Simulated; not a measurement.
# Cu4W: from a guess to a relaxed structure, part 3 of 4

Where does this trial cell of Cu4W go when cell and atoms are let free?

DFT PBE, scalar-relativistic, plane waves, PAW. The steps go on from the part before.

### 5 Final relaxation

The end of the coarse run is made exact in the group found at a tolerance of 0.06 Å and reduced to its primitive cell.

input.yaml

```yaml
crystal:
  lattice:
    - [3.7459045452, 0.0, 0.0]
    - [-1.8729522726, 3.2440484963, 0.0]
    - [0.0, 0.0, 7.4026088153]
  atoms:
    - { symbol: Cu, position: [0.0, 0.0, 0.6743183415] }
    - { symbol: Cu, position: [0.0, 0.0, 0.3256816585] }
    - { symbol: Cu, position: [0.3333333333, 0.6666666667, 0.5] }
    - { symbol: Cu, position: [0.6666666667, 0.3333333333, 0.5] }
    - { symbol: W, position: [0.0, 0.0, 0.0] }
basis:
  ecutwfc: 420
kpoints:
  mp_grid: { grid: [12, 12, 6] }
hamiltonian:
  xc: pbe
scf:
  occupations: { method: gaussian, width: 0.1 }
output:
  forces: true
  stress: true
  eigenvalues: true
relax:
  adjacent_minimum: "off"
  f_tol: 0.01
  max_steps: 80
  cell: { stress_tol: 0.05 }
```

Started as:

```console
dft run input.yaml --threads 1 --pin off --max-ram 2560MiB --backend cpu --events-out ev --progress --plain --runs-dir out
```

Output:

```text
Warning: RAYON_NUM_THREADS=1 ignored (pool sized by the plan → 1); use --threads N
Engine: dft, x86_64-unknown-linux-gnu
Pseudopotentials: kind: paw
Pseudopotential: Cu, paw, valence charge 19, recommended cutoff 420 eV (normal), Cu.paw
Pseudopotential: W, paw, valence charge 14, recommended cutoff 420 eV (normal), W.paw
Functional definition: PBE
  parameter kappa = 0.804
  parameter beta = 0.06672455060314922
  exchange = pbe_x(kappa = kappa, mu = beta*pi^2/3)
  correlation = pbe_c(beta = beta)
Crystal: 5 atoms, lattice volume = 89.956 Å³
Basis set: ecut = 420 eV, 1765 PW (Γ), exchange–correlation on 54×54×100 points (8 copies of the dense FFT grid, shifted against one another)
Bands: 54, of which v1, the nominal top of the filled ones, is band 45 counted from 1 (44 counted from 0)
Symmetry: 24 space group operations
Space group: P6/mmm (ITA 191), of the structure as read, at distance tolerance 4.5e-5 Å
k-points: 76 of 864
Non-local potential: Cu, projectors of the file, l = 0: 3, l = 1: 2, l = 2: 3, l = 3: 1
Non-local potential: W, projectors of the file, l = 0: 3, l = 1: 2, l = 2: 2, l = 3: 1
PAW form: soft (Blöchl's): semilocal exchange-correlation on the pseudo side does not see the compensation charge
PAW one-centre angular grid: Cu, 590 points (default); XC on 64 Gauss nodes
PAW one-centre angular grid: W, 590 points (default); XC on 64 Gauss nodes
Initial density: superposition of atomic densities (neutral atoms: chi_scale 0, normalization atom), corrected by the library's trained network
Initial wavefunctions: pseudopotential atomic-orbital guess
Functional: x = pbe(κ = 0.804, μ = 0.2195149727645171), c = pbe(β = 0.06672455060314922)
SCF iter   1: F=—  HF=-36877.752983 eV  |F-HF|=—  |Δ(HF+E_count)|=         —  Δρ=1.00e-2  dr2=1.93e-1  ethr=1.77e-3  ⟨swp⟩=5.7  Hψ=14071  notcnv=0  defer=13
preconditioner: auto → LDOS  [metal: Δε(μ)=0.009 eV  Ē_g=6.298 eV  σ=0.100 eV  W_gap=0.05  n_scr=36 (ndim 8)  ℏωp=27.7 eV  f_vac=0.027  D(μ)=4.36/eV (n_scr^D=36)  β→1.0]
SCF iter   2: F=—  HF=-36877.738287 eV  |F-HF|=—  |Δ(HF+E_count)|=   1.47e-2  Δρ=4.97e-3  dr2=1.39e-2  ethr=2.14e-4  ⟨swp⟩=2.0  Hψ=5167  notcnv=0  defer=97
SCF iter   3: F=—  HF=-36877.740208 eV  |F-HF|=—  |Δ(HF+E_count)|=   1.92e-3  Δρ=6.24e-3  dr2=2.10e-2  ethr=1.54e-5  ⟨swp⟩=2.0  Hψ=7777  notcnv=0  defer=97
SCF iter   4: F=—  HF=-36877.736262 eV  |F-HF|=—  |Δ(HF+E_count)|=   3.95e-3  Δρ=2.24e-3  dr2=3.27e-3  ethr=1.54e-5  ⟨swp⟩=2.1  Hψ=7099  notcnv=0  defer=97
SCF iter   5: F=—  HF=-36877.735763 eV  |F-HF|=—  |Δ(HF+E_count)|=   4.99e-4  Δρ=7.36e-4  dr2=3.18e-4  ethr=3.63e-6  ⟨swp⟩=2.0  Hψ=5766  notcnv=0  defer=81
SCF iter   6: F=—  HF=-36877.735715 eV  |F-HF|=—  |Δ(HF+E_count)|=   4.80e-5  Δρ=1.98e-4  dr2=2.67e-5  ethr=3.54e-7  ⟨swp⟩=2.0  Hψ=5427  notcnv=0  defer=80
SCF iter   7: F=—  HF=-36877.735699 eV  |F-HF|=—  |Δ(HF+E_count)|=   1.61e-5  Δρ=3.23e-5  dr2=9.65e-7  ethr=2.96e-8  ⟨swp⟩=2.0  Hψ=5369  notcnv=0  defer=80
SCF iter   8: F=-36877.735699 eV  HF=-36877.735699 eV  |F-HF|=2.04e-8  |Δ(HF+E_count)|=   7.67e-8  Δρ=9.23e-6  dr2=5.82e-8  ethr=1.11e-10  ⟨swp⟩=7.6  Hψ=18314  notcnv=0
SCF 1 converged in 8 iterations: F = -36877.735699 eV  dr2 = 5.82e-8
relax step   1: F+E_penalty+E_count = -36877.73569859 eV  Δ(F+E_penalty+E_count) = +0.000e0 eV  max|allowed force component| = 1.196e-2 eV/Å  Δτ_max = 0.0000 Å  P = -0.000 GPa  Ω = 89.956 Å³  (8 SCF iters, dr2 threshold 1.00e-7 eV, accepted)
Crystal: 5 atoms, lattice volume = 89.982 Å³
Initial density: handed on by an earlier stage of this run
Initial wavefunctions: those handed on with the density
iter 1 solved again at ethr=2.81e-7 eV; its pass at ethr=3.10e-3 eV (dr2=2.53e-4 eV) is discarded
SCF iter   1: F=—  HF=-36877.736641 eV  |F-HF|=—  |Δ(HF+E_count)|=         —  Δρ=5.20e-4  dr2=2.38e-4  ethr=2.81e-7  ⟨swp⟩=3.0  Hψ=18375  notcnv=0
preconditioner: auto → LDOS  [metal: Δε(μ)=0.008 eV  Ē_g=6.367 eV  σ=0.100 eV  W_gap=0.04  n_scr=36 (ndim 8)  ℏωp=27.7 eV  f_vac=0.027  D(μ)=4.13/eV (n_scr^D=36)  β→1.0]
SCF iter   2: F=—  HF=-36877.736650 eV  |F-HF|=—  |Δ(HF+E_count)|=   8.91e-6  Δρ=6.89e-4  dr2=2.43e-4  ethr=2.65e-7  ⟨swp⟩=2.0  Hψ=7028  notcnv=0
SCF iter   3: F=—  HF=-36877.736627 eV  |F-HF|=—  |Δ(HF+E_count)|=   2.30e-5  Δρ=5.27e-4  dr2=1.47e-4  ethr=2.65e-7  ⟨swp⟩=2.0  Hψ=7152  notcnv=0
SCF iter   4: F=—  HF=-36877.736600 eV  |F-HF|=—  |Δ(HF+E_count)|=   2.71e-5  Δρ=2.24e-4  dr2=2.82e-5  ethr=1.64e-7  ⟨swp⟩=2.3  Hψ=5202  notcnv=0
SCF iter   5: F=—  HF=-36877.736595 eV  |F-HF|=—  |Δ(HF+E_count)|=   5.31e-6  Δρ=5.47e-5  dr2=2.12e-6  ethr=3.14e-8  ⟨swp⟩=2.0  Hψ=5192  notcnv=0
SCF iter   6: F=-36877.736594 eV  HF=-36877.736594 eV  |F-HF|=6.63e-8  |Δ(HF+E_count)|=   3.00e-7  Δρ=9.41e-6  dr2=8.68e-8  ethr=5.56e-10  ⟨swp⟩=3.0  Hψ=15003  notcnv=0
SCF 2 converged in 6 iterations: F = -36877.736594 eV  dr2 = 8.68e-8
relax step   2: F+E_penalty+E_count = -36877.73659430 eV  Δ(F+E_penalty+E_count) = -8.957e-4 eV  max|allowed force component| = 1.490e-2 eV/Å  Δτ_max = 0.0003 Å  P = -0.052 GPa  Ω = 89.982 Å³  energy of the carried Pulay correction = -1.194e-5 eV  (6 SCF iters, dr2 threshold 5.00e-7 eV, accepted)
Crystal: 5 atoms, lattice volume = 89.773 Å³
iter 1 solved again at ethr=5.09e-7 eV; its pass at ethr=3.10e-3 eV (dr2=4.58e-4 eV) is discarded
SCF iter   1: F=—  HF=-36877.737656 eV  |F-HF|=—  |Δ(HF+E_count)|=         —  Δρ=8.27e-4  dr2=4.78e-4  ethr=5.09e-7  ⟨swp⟩=3.0  Hψ=18847  notcnv=0
preconditioner: auto → LDOS  [metal: Δε(μ)=0.014 eV  Ē_g=6.376 eV  σ=0.100 eV  W_gap=0.08  n_scr=36 (ndim 8)  ℏωp=27.7 eV  f_vac=0.026  D(μ)=4.00/eV (n_scr^D=36)  β→1.0]
SCF iter   2: F=—  HF=-36877.737595 eV  |F-HF|=—  |Δ(HF+E_count)|=   6.12e-5  Δρ=5.96e-4  dr2=2.92e-4  ethr=5.09e-7  ⟨swp⟩=2.0  Hψ=7062  notcnv=0
SCF iter   3: F=—  HF=-36877.737555 eV  |F-HF|=—  |Δ(HF+E_count)|=   4.00e-5  Δρ=6.32e-4  dr2=2.05e-4  ethr=3.25e-7  ⟨swp⟩=2.0  Hψ=7225  notcnv=0
SCF iter   4: F=—  HF=-36877.737502 eV  |F-HF|=—  |Δ(HF+E_count)|=   5.34e-5  Δρ=1.44e-4  dr2=1.67e-5  ethr=2.27e-7  ⟨swp⟩=2.0  Hψ=5702  notcnv=0
SCF iter   5: F=—  HF=-36877.737498 eV  |F-HF|=—  |Δ(HF+E_count)|=   3.74e-6  Δρ=3.10e-5  dr2=2.99e-6  ethr=1.86e-8  ⟨swp⟩=2.0  Hψ=5777  notcnv=0
SCF iter   6: F=—  HF=-36877.737498 eV  |F-HF|=—  |Δ(HF+E_count)|=   1.00e-7  Δρ=5.91e-5  dr2=2.49e-6  ethr=3.32e-9  ⟨swp⟩=2.0  Hψ=5811  notcnv=0
SCF iter   7: F=-36877.737498 eV  HF=-36877.737498 eV  |F-HF|=3.47e-8  |Δ(HF+E_count)|=   3.11e-7  Δρ=6.16e-6  dr2=3.88e-8  ethr=2.61e-10  ⟨swp⟩=3.6  Hψ=15547  notcnv=0
the search or the solves at the SCF's close seem to have found levels that the self-consistency loop had missed (the run counts 1). By its estimate they hold under 1e-12 electrons; where the run keeps them, the occupations were computed again with them
SCF 3 converged in 7 iterations: F = -36877.737498 eV  dr2 = 3.88e-8
relax step   3: F+E_penalty+E_count = -36877.73749775 eV  Δ(F+E_penalty+E_count) = -9.035e-4 eV  max|allowed force component| = 2.738e-3 eV/Å  Δτ_max = 0.0069 Å  P = +0.067 GPa  Ω = 89.773 Å³  energy of the carried Pulay correction = +8.218e-5 eV  (7 SCF iters, dr2 threshold 2.35e-7 eV, accepted)
Crystal: 5 atoms, lattice volume = 89.939 Å³
iter 1 solved again at ethr=1.43e-7 eV; its pass at ethr=3.10e-3 eV (dr2=1.29e-4 eV) is discarded
SCF iter   1: F=—  HF=-36877.737447 eV  |F-HF|=—  |Δ(HF+E_count)|=         —  Δρ=4.29e-4  dr2=1.33e-4  ethr=1.43e-7  ⟨swp⟩=2.0  Hψ=14748  notcnv=0
preconditioner: auto → LDOS  [metal: Δε(μ)=0.014 eV  Ē_g=6.369 eV  σ=0.100 eV  W_gap=0.08  n_scr=36 (ndim 8)  ℏωp=27.7 eV  f_vac=0.026  D(μ)=4.02/eV (n_scr^D=36)  β→1.0]
SCF iter   2: F=—  HF=-36877.737571 eV  |F-HF|=—  |Δ(HF+E_count)|=   1.24e-4  Δρ=1.10e-3  dr2=5.88e-4  ethr=1.43e-7  ⟨swp⟩=2.0  Hψ=7537  notcnv=0  recentre
SCF iter   3: F=—  HF=-36877.737428 eV  |F-HF|=—  |Δ(HF+E_count)|=   1.43e-4  Δρ=1.39e-4  dr2=1.13e-5  ethr=1.43e-7  ⟨swp⟩=2.0  Hψ=7510  notcnv=0
SCF iter   4: F=—  HF=-36877.737395 eV  |F-HF|=—  |Δ(HF+E_count)|=   3.30e-5  Δρ=3.38e-5  dr2=8.19e-7  ethr=1.25e-8  ⟨swp⟩=2.0  Hψ=5721  notcnv=0
SCF iter   5: F=—  HF=-36877.737395 eV  |F-HF|=—  |Δ(HF+E_count)|=   3.03e-8  Δρ=1.38e-5  dr2=1.49e-7  ethr=9.10e-10  ⟨swp⟩=2.1  Hψ=5454  notcnv=0
SCF iter   6: F=—  HF=-36877.737395 eV  |F-HF|=—  |Δ(HF+E_count)|=   7.21e-8  Δρ=2.12e-5  dr2=4.07e-7  ethr=1.66e-10  ⟨swp⟩=2.0  Hψ=5963  notcnv=0  recentre
SCF iter   7: F=—  HF=-36877.737395 eV  |F-HF|=—  |Δ(HF+E_count)|=   3.75e-8  Δρ=4.70e-6  dr2=2.24e-8  ethr=1.66e-10  ⟨swp⟩=2.0  Hψ=5734  notcnv=0
SCF iter   8: F=-36877.737395 eV  HF=-36877.737395 eV  |F-HF|=8.00e-11  |Δ(HF+E_count)|=   2.47e-9  Δρ=4.83e-7  dr2=2.13e-10  ethr=1.52e-11  ⟨swp⟩=4.0  Hψ=12887  notcnv=0
SCF 4 converged in 8 iterations: F = -36877.737395 eV  dr2 = 2.13e-10
relax step   4: F+E_penalty+E_count = -36877.73739514 eV  Δ(F+E_penalty+E_count) = +1.026e-4 eV  max|allowed force component| = 1.125e-2 eV/Å  Δτ_max = 0.0004 Å  P = -0.110 GPa  Ω = 89.939 Å³  energy of the carried Pulay correction = +7.434e-6 eV  (8 SCF iters, dr2 threshold 1.37e-8 eV, rejected (line search))
Crystal: 5 atoms, lattice volume = 89.841 Å³
iter 1 solved again at ethr=6.90e-8 eV; its pass at ethr=3.10e-3 eV (dr2=6.21e-5 eV) is discarded
SCF iter   1: F=—  HF=-36877.737515 eV  |F-HF|=—  |Δ(HF+E_count)|=         —  Δρ=2.55e-4  dr2=6.47e-5  ethr=6.90e-8  ⟨swp⟩=2.0  Hψ=14714  notcnv=0
preconditioner: auto → LDOS  [metal: Δε(μ)=0.013 eV  Ē_g=6.374 eV  σ=0.100 eV  W_gap=0.07  n_scr=36 (ndim 8)  ℏωp=27.7 eV  f_vac=0.026  D(μ)=4.02/eV (n_scr^D=36)  β→1.0]
SCF iter   2: F=—  HF=-36877.737545 eV  |F-HF|=—  |Δ(HF+E_count)|=   3.00e-5  Δρ=6.55e-4  dr2=2.08e-4  ethr=6.90e-8  ⟨swp⟩=2.0  Hψ=7501  notcnv=0
SCF iter   3: F=—  HF=-36877.737493 eV  |F-HF|=—  |Δ(HF+E_count)|=   5.21e-5  Δρ=1.52e-4  dr2=1.58e-5  ethr=6.90e-8  ⟨swp⟩=2.0  Hψ=7503  notcnv=0
SCF iter   4: F=—  HF=-36877.737480 eV  |F-HF|=—  |Δ(HF+E_count)|=   1.32e-5  Δρ=3.66e-5  dr2=8.62e-7  ethr=1.76e-8  ⟨swp⟩=2.0  Hψ=5741  notcnv=0
SCF iter   5: F=—  HF=-36877.737482 eV  |F-HF|=—  |Δ(HF+E_count)|=   2.59e-6  Δρ=1.10e-5  dr2=1.52e-7  ethr=9.58e-10  ⟨swp⟩=2.0  Hψ=5314  notcnv=0
SCF iter   6: F=—  HF=-36877.737482 eV  |F-HF|=—  |Δ(HF+E_count)|=   1.90e-8  Δρ=1.34e-5  dr2=1.46e-7  ethr=1.69e-10  ⟨swp⟩=1.2  Hψ=4155  notcnv=0
SCF iter   7: F=—  HF=-36877.737482 eV  |F-HF|=—  |Δ(HF+E_count)|=   1.87e-8  Δρ=2.18e-6  dr2=4.53e-9  ethr=1.62e-10  ⟨swp⟩=2.1  Hψ=5306  notcnv=0
SCF iter   8: F=—  HF=-36877.737482 eV  |F-HF|=—  |Δ(HF+E_count)|=  4.44e-10  Δρ=2.91e-7  dr2=6.52e-11  ethr=5.04e-12  ⟨swp⟩=2.3  Hψ=5161  notcnv=0
SCF iter   9: F=-36877.737482 eV  HF=-36877.737482 eV  |F-HF|=0.00e0  |Δ(HF+E_count)|=  7.28e-12  Δρ=9.75e-8  dr2=6.63e-12  ethr=1.00e-12  ⟨swp⟩=4.3  Hψ=13478  notcnv=0
SCF 5 converged in 9 iterations: F = -36877.737482 eV  dr2 = 6.63e-12
relax step   5: F+E_penalty+E_count = -36877.73748215 eV  Δ(F+E_penalty+E_count) = +1.561e-5 eV  max|allowed force component| = 1.700e-4 eV/Å  Δτ_max = 0.0005 Å  P = -0.000 GPa  Ω = 89.841 Å³  energy of the carried Pulay correction = +5.143e-5 eV  (9 SCF iters, accepted)
Basis set: ecut = 420 eV, 1765 PW (Γ), exchange–correlation on 50×50×100 points (8 copies of the dense FFT grid, shifted against one another)
Initial wavefunctions: pseudopotential atomic-orbital guess (no wavefunctions were taken with the density)
iter 1 solved again at ethr=8.42e-8 eV; its pass at ethr=3.10e-3 eV (dr2=7.58e-5 eV) is discarded
SCF iter   1: F=—  HF=-36877.737416 eV  |F-HF|=—  |Δ(HF+E_count)|=         —  Δρ=8.07e-5  dr2=1.42e-7  ethr=8.42e-8  ⟨swp⟩=3.9  Hψ=24804  notcnv=0
preconditioner: auto → LDOS  [metal: Δε(μ)=0.013 eV  Ē_g=6.374 eV  σ=0.100 eV  W_gap=0.08  n_scr=36 (ndim 8)  ℏωp=27.7 eV  f_vac=0.025  D(μ)=4.02/eV (n_scr^D=36)  β→1.0]
SCF iter   2: F=—  HF=-36877.737441 eV  |F-HF|=—  |Δ(HF+E_count)|=   2.54e-5  Δρ=1.16e-5  dr2=1.14e-7  ethr=1.58e-10  ⟨swp⟩=2.6  Hψ=8003  notcnv=0
SCF iter   3: F=—  HF=-36877.737441 eV  |F-HF|=—  |Δ(HF+E_count)|=   1.53e-8  Δρ=1.68e-5  dr2=1.42e-7  ethr=1.27e-10  ⟨swp⟩=2.0  Hψ=7273  notcnv=0
SCF iter   4: F=—  HF=-36877.737441 eV  |F-HF|=—  |Δ(HF+E_count)|=   3.15e-8  Δρ=2.46e-6  dr2=3.55e-9  ethr=1.27e-10  ⟨swp⟩=2.0  Hψ=5843  notcnv=0
SCF iter   5: F=—  HF=-36877.737441 eV  |F-HF|=—  |Δ(HF+E_count)|=   2.26e-9  Δρ=4.99e-7  dr2=1.94e-10  ethr=3.94e-12  ⟨swp⟩=2.0  Hψ=5355  notcnv=0
SCF iter   6: F=-36877.737441 eV  HF=-36877.737441 eV  |F-HF|=4.37e-11  |Δ(HF+E_count)|=  4.37e-11  Δρ=1.79e-7  dr2=2.21e-11  ethr=1.00e-12  ⟨swp⟩=4.5  Hψ=13486  notcnv=0
SCF 6 converged in 6 iterations: F = -36877.737441 eV  dr2 = 2.21e-11
relax step   6: F+E_penalty+E_count = -36877.73744112 eV  Δ(F+E_penalty+E_count) = +4.103e-5 eV  max|allowed force component| = 2.102e-4 eV/Å  Δτ_max = 0.0000 Å  P = +0.000 GPa  Ω = 89.841 Å³  stress off target by 8.44e-4 GPa  SCF on the basis re-selected at this cell (its energy is not comparable with the rows above)  (6 SCF iters)
basis re-selected at this cell: Δ(F+E_penalty+E_count) = +4.103e-5 eV, ΔP = +0.001 GPa vs the last step (what re-selecting the basis moved, of the pressure what is left beyond the Pulay correction that the steps carried, after the strain that the cell walked since its last selection, with what the two solves' SCF thresholds leave and, on support functions, any second-order correction that the steps lacked; it is no measure of the basis error at this ecutwfc). The dense FFT grid was sized anew with the basis: this SCF ran on 25×25×50 points, the steps before it on 27×27×50, so part of this shift can come from that change (see relax.cell in the input reference). This SCF's stress stands 8.44e-4 GPa from its target on what of the cell is left free (relax.cell.stress_tol is 5.00e-2 GPa) and its largest allowed force component is 2.10e-4 eV/Å (relax.f_tol is 1.00e-2 eV/Å): within both
SCF converged after 6 iterations
Free energy (F): -36877.737441 eV
Harris-Foulkes:  -36877.737441 eV  (|F-HF|=4.37e-11)
Internal energy: -36877.717346 eV  (E = F + TS)
E sigma→0 (E₀):  -36877.727394 eV
Entropy (-TS):   -0.020095 eV (-4.019 meV/atom)
Fermi energy:    11.521706 eV
--- Per-component energies (eV) ---
  E_band       = -2077.593702
  E_kinetic    = 1638.925874
  E_local      = -27942.106051  (includes V_loc(G=0)·N_el)
  E_nonlocal   = 1562.315762
  E_hartree    = 12641.152708
  E_xc         = -617.469993
  E_vxc        = -690.820311  (∫ρ·V_xc dr)
  E_paw        = -15211.965366  (= ΣΔE_a)
  E_vpaw       = -1928.216135  (= ΣTr[D̂ρ^β])
  E_aug_tail   = 0.001146  (compensation charges beyond the density's cutoff)
  E_ewald      = -8948.571427
  E_smearing   = -0.020095  (= −TS)
  E_closure    = 0.000000  (closes the sum)
  Σ components = -36877.737441   (vs F -36877.737441, Δ=0.00e0)
--- Forces (eV/Å), atoms counted from 1 ---
  atom   1  Cu     0.00000000     0.00000000     0.00021025
  atom   2  Cu     0.00000000     0.00000000    -0.00021025
  atom   3  Cu    -0.00000000    -0.00000000     0.00000000
  atom   4  Cu     0.00000000     0.00000000     0.00000000
  atom   5  W      0.00000000    -0.00000000     0.00000000
  max |Σ_I F_I| component: 7.89e-31 eV/Å
--- Stress (GPa, compression-positive) ---
        0.000714       0.000000       0.000000
        0.000000       0.000714       0.000000
        0.000000       0.000000      -0.000844
  P = ⅓ Tr σ = 0.0002 GPa (0.002 kbar)
--- Band table (eV; the first three rows and the last of 76) ---
  k-point 0: bands = ["-101.2744", "-101.2493", "-101.2480", "-101.2020", "-62.9368", "-58.8292", "-58.8292", "-58.8093", "-58.7896", "-58.6025", "-58.6025", "-58.5283", "-58.5283", "-58.5169", "-58.5169", "-58.4648", "-58.4116", "-27.1046", "-27.0526", "-27.0526", "2.9659", "6.8796", "6.9639", "6.9639", "7.3247", "7.3698", "7.3698", "7.4909", "7.8626", "7.8626", "8.4157", "8.4157", "8.7054", "8.7054", "8.7515", "9.1813", "9.4133", "9.4133", "9.4591", "9.4591", "9.4789", "9.5658", "9.5658", "10.9390", "11.5415", "11.5415", "12.3727", "12.3727", "16.2292", "18.7594", "18.7594", "19.1194", "19.1194", "20.2883"]
  k-point 1: bands = ["-101.2744", "-101.2494", "-101.2480", "-101.2020", "-62.9368", "-58.8292", "-58.8292", "-58.8096", "-58.7893", "-58.6025", "-58.6025", "-58.5283", "-58.5283", "-58.5169", "-58.5169", "-58.4648", "-58.4116", "-27.1046", "-27.0526", "-27.0526", "2.9919", "6.6799", "6.9576", "6.9576", "7.2264", "7.3687", "7.3687", "7.6989", "7.8633", "7.8633", "8.4424", "8.4424", "8.7083", "8.7083", "8.7627", "9.1803", "9.3483", "9.3483", "9.4790", "9.5053", "9.5053", "9.5628", "9.5628", "11.1939", "11.5419", "11.5419", "12.3606", "12.3606", "15.6531", "18.8928", "18.8928", "19.1149", "19.1149", "20.8566"]
  k-point 2: bands = ["-101.2745", "-101.2494", "-101.2480", "-101.2020", "-62.9368", "-58.8292", "-58.8292", "-58.8101", "-58.7888", "-58.6025", "-58.6025", "-58.5283", "-58.5283", "-58.5169", "-58.5169", "-58.4648", "-58.4116", "-27.1046", "-27.0526", "-27.0526", "3.0469", "6.3527", "6.9454", "6.9454", "7.2361", "7.3667", "7.3667", "7.8524", "7.8645", "7.8645", "8.4998", "8.4998", "8.6690", "8.7141", "8.7141", "9.2677", "9.2677", "9.2927", "9.4791", "9.5441", "9.5441", "9.5567", "9.5567", "11.5428", "11.5428", "11.8369", "12.3369", "12.3369", "14.5578", "19.1059", "19.1059", "19.2430", "19.2430", "21.2037"]
  k-point 75: bands = ["-101.2510", "-101.2493", "-101.2366", "-101.2366", "-62.9356", "-58.8750", "-58.7920", "-58.7872", "-58.7141", "-58.7141", "-58.5619", "-58.5345", "-58.5345", "-58.5261", "-58.5261", "-58.4328", "-58.4328", "-27.0997", "-27.0809", "-27.0809", "5.7605", "6.5893", "6.5893", "7.0498", "7.7478", "7.7478", "7.8116", "8.0051", "8.0051", "8.0742", "8.4580", "8.4580", "8.6895", "8.6895", "8.9502", "8.9502", "9.1460", "9.6600", "9.6676", "9.6676", "9.8253", "9.8253", "10.1916", "10.6339", "11.1912", "11.1912", "12.4425", "12.4425", "13.3389", "14.2048", "14.2048", "14.9504", "17.6914", "17.6914"]
--- Relaxed structure (5 steps of the walk, 4 accepted, 1 SCFs on fresh bases) ---
  F+E_penalty+E_count = -36877.73744112 eV   max|allowed force component| = 2.102e-4 eV/Å   (the final SCF, on the basis selected at the relaxed cell)
  cell:  # Å, volume = 89.8412 Å³
    - [3.7314005593146575, 0.0, 0.0]
    - [-1.8657002796573288, 3.231487676061956, 0.0]
    - [0.0, 0.0, 7.450770384919012]
  atoms:
    - { symbol: Cu, position: [2.0192282960101388e-35, -7.17364537590614e-36, 0.6752262555409572] }
    - { symbol: Cu, position: [1.289852315810967e-35, -1.2120987014462098e-35, 0.3247737444590429] }
    - { symbol: Cu, position: [0.3333333333333333, 0.6666666666666667, 0.5] }
    - { symbol: Cu, position: [0.6666666666666669, 0.3333333333333333, 0.5] }
    - { symbol: W, position: [2.7708044729825476e-35, 4.106293560001448e-35, 0.0] }
```

Wall time 57 s (1 thread of Intel Xeon 6975P-C (Granite Rapids), shared host); peak memory 0.58 GiB.

The steps of the relaxation:

```
step  energy from step 1 (eV/cell)  largest force component (eV/Å)  pressure (GPa)  volume (Å³)
   1                        0.0000                          0.0120            0.00        89.96
   2                       -0.0009                          0.0149           -0.05        89.98
   3                       -0.0018                          0.0027            0.07        89.77
   4                       -0.0017                          0.0112           -0.11        89.94
   5                       -0.0018                          0.0002            0.00        89.84
   6                       -0.0017                          0.0002            0.00        89.84
```

Step 1 is the start. Step 6 repeats the geometry before it on a plane-wave basis chosen anew for that cell, so its energy need not be comparable with the rows above. Step 4 was tried and not accepted.

|  | before | after | change |
| --- | --- | --- | --- |
| a (Å) | 3.746 | 3.731 | -0.4 % |
| b (Å) | 3.746 | 3.731 | -0.4 % |
| c (Å) | 7.403 | 7.451 | +0.7 % |
| volume (Å³/atom) | 17.99 | 17.97 | -0.1 % |
| shortest distance (Å) | 2.163 | 2.154 | -0.4 % |
| space group (0.01 Å) | P6/mmm | P6/mmm | same |

Forces and stress were held to the start's 24 operations: a distortion of lower symmetry was not tested.

(Part 3 of 4 ends here.)
